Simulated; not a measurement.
**ClFH4N2Si: rigid torsion scan from a Python script**

Wanted for ClFH4N2Si: a rigid torsion scan.

Program: an electronic-structure code through its Python package. The levels of theory stand in the script. These are calculated values, not measurements.

### Step 1. The system

Bond lengths: N1–Si2 1.612 Å, Si2–N3 1.664 Å, Si2–F4 1.606 Å, Si2–Cl5 2.019 Å, N1–H6 1.068 Å, N1–H7 1.043 Å, N3–H8 0.954 Å, N3–H9 1.056 Å. Angles: N1–Si2–N3 97.1°, N1–Si2–F4 111.4°, N1–Si2–Cl5 113.2°, N3–Si2–F4 109.7°, N3–Si2–Cl5 114.3°, F4–Si2–Cl5 110.5°, Si2–N1–H6 108.3°, Si2–N1–H7 108.8°, H6–N1–H7 100.7°, Si2–N3–H8 106.6°, Si2–N3–H9 108.1°, H8–N3–H9 105.1°.

The script holds or builds the structure itself.

### Step 2. The script

File torsion_clfh4n2si.py:

```python
import dft
from ase import Atoms

params = {
    'basis': '6-31G*',
    'functional': 'pbe0',
    'force_tol': 0.02,
    'method': 'mp2',
}

atoms = Atoms(['N', 'Si', 'N', 'F', 'Cl', 'H', 'H', 'H', 'H'], positions=[
    [-1.0877, 0.2975, -0.6923],
    [0.4421, 0.0127, -0.2715],
    [0.1374, -0.495, 1.2834],
    [1.0672, -1.1975, -1.1221],
    [1.6181, 1.6487, -0.3973],
    [-1.4688, 1.0726, -0.0649],
    [-1.0975, 0.7753, -1.6189],
    [-0.5243, -1.1794, 1.2213],
    [1.0018, -0.9812, 1.6452],
])

first = (
    dft.Crystal.molecule_from_ase(atoms).calculation()
    .basis(gaussian=params['basis'])
    .functional(params['functional'])
    .relax(force_tolerance=params['force_tol'], max_steps=80)
)
atoms.positions = first.run(threads=1, pin='off').report['positions_ang']

start = atoms.get_dihedral(2, 1, 0, 5)
energies = {}
for turn in range(0, 360, 40):
    turned = atoms.copy()
    turned.set_dihedral(2, 1, 0, 5, start + turn, indices=[0, 5, 6])
    setup = dft.Crystal.molecule_from_ase(turned).calculation()
    setup = setup.basis(gaussian=params['basis'])
    setup = setup.correlation(params['method'])
    energies[round((start + turn) % 360)] = setup.run(threads=1, pin='off').report['free_energy_ev']
floor = min(energies.values())
print('dihedral N2-Si1-N0-H5 (deg)   E - E(min) (kcal/mol)')
for angle, e in sorted(energies.items()):
    print(f'{angle:8d} {23.060548 * (e - floor):14.3f}  ' + '#' * int(30 * (e - floor) / max(max(energies.values()) - floor, 1e-9)))
```

### Step 3. The run

Launch:

```sh
$ python torsion_clfh4n2si.py
```

The program printed:

```text
dihedral N2-Si1-N0-H5 (deg)   E - E(min) (kcal/mol)
      13          3.116  ############
      53          0.000
      93          3.226  ############
     133          7.465  ############################
     173          6.322  ########################
     213          2.601  ##########
     253          2.777  ##########
     293          6.789  ##########################
     333          7.768  ##############################
```

It took 68 s on 1 thread of Arm Neoverse V1, shared host; peak memory 0.27 GiB.

### Step 4. How the relaxation of run 0 went

Step by step:

```csv
step,E - E(step 1) (eV),largest force component (eV/Å)
1,0.0000,4.7298
2,-0.7725,1.7144
3,-0.9437,0.4708
4,-0.9884,0.5229
5,-1.0369,0.4110
6,-1.0383,0.3855
7,-1.0437,0.1693
8,-1.0443,0.1374
9,-1.0474,0.0459
10,-1.0477,0.0086
```

Step 1 is the start.

Before: Bond lengths: N1–Si2 1.612 Å, Si2–N3 1.664 Å, Si2–F4 1.606 Å, Si2–Cl5 2.019 Å, N1–H6 1.068 Å, N1–H7 1.043 Å, N3–H8 0.954 Å, N3–H9 1.056 Å. Angles: N1–Si2–N3 97.1°, N1–Si2–F4 111.4°, N1–Si2–Cl5 113.2°, N3–Si2–F4 109.7°, N3–Si2–Cl5 114.3°, F4–Si2–Cl5 110.5°, Si2–N1–H6 108.3°, Si2–N1–H7 108.8°, H6–N1–H7 100.7°, Si2–N3–H8 106.6°, Si2–N3–H9 108.1°, H8–N3–H9 105.1°.

After: Bond lengths: N1–Si2 1.699 Å, Si2–N3 1.695 Å, Si2–F4 1.605 Å, Si2–Cl5 2.066 Å, N1–H6 1.010 Å, N1–H7 1.010 Å, N3–H8 1.011 Å, N3–H9 1.009 Å. Angles: N1–Si2–N3 108.9°, N1–Si2–F4 104.9°, N1–Si2–Cl5 117.2°, N3–Si2–F4 117.0°, N3–Si2–Cl5 105.1°, F4–Si2–Cl5 104.2°, Si2–N1–H6 119.5°, Si2–N1–H7 120.1°, H6–N1–H7 112.0°, Si2–N3–H8 120.0°, Si2–N3–H9 121.5°, H8–N3–H9 112.8°.

Run 0 is this relaxation; the runs after it count from 1.

### Step 5. The runs side by side

From the records of these 9 runs:

```csv
run,turn (°),energy from run 1 (eV),iterations in all,CPU time (s)
1,0,0.0000,14,1.4
2,40,0.1399,14,1.4
3,80,0.3237,14,1.4
4,120,0.2742,14,1.4
5,160,0.1128,14,1.4
6,200,0.1204,14,1.4
7,240,0.2944,14,1.4
8,280,0.3369,14,1.4
9,320,0.1351,14,1.4
```

### Step 6. Results

| quantity | value |
| --- | --- |
| runs compared | 9 |
| range of energy | 0.337 eV |
| lowest point, turn (°) | 0 |

What this shows: The lowest point lies at a turn of 0°, the highest 0.337 eV (32.5 kJ/mol) above it at 280°. The grid can miss the true lowest and highest points, and the rest of the molecule is held rigid. Run 0: The relaxation took 9 moves; the largest shift is 0.445 Å, of atom 5 (Cl). The scan is rigid and the energies are electronic, in a modest basis. With rigid groups the curve can differ much from the relaxed path, the start wasn't checked as a minimum of this torsion, and equivalent turns needn't return to the same energy. The start is relaxed with a density functional and scanned with the wavefunction method, so it isn't exactly that method's minimum.
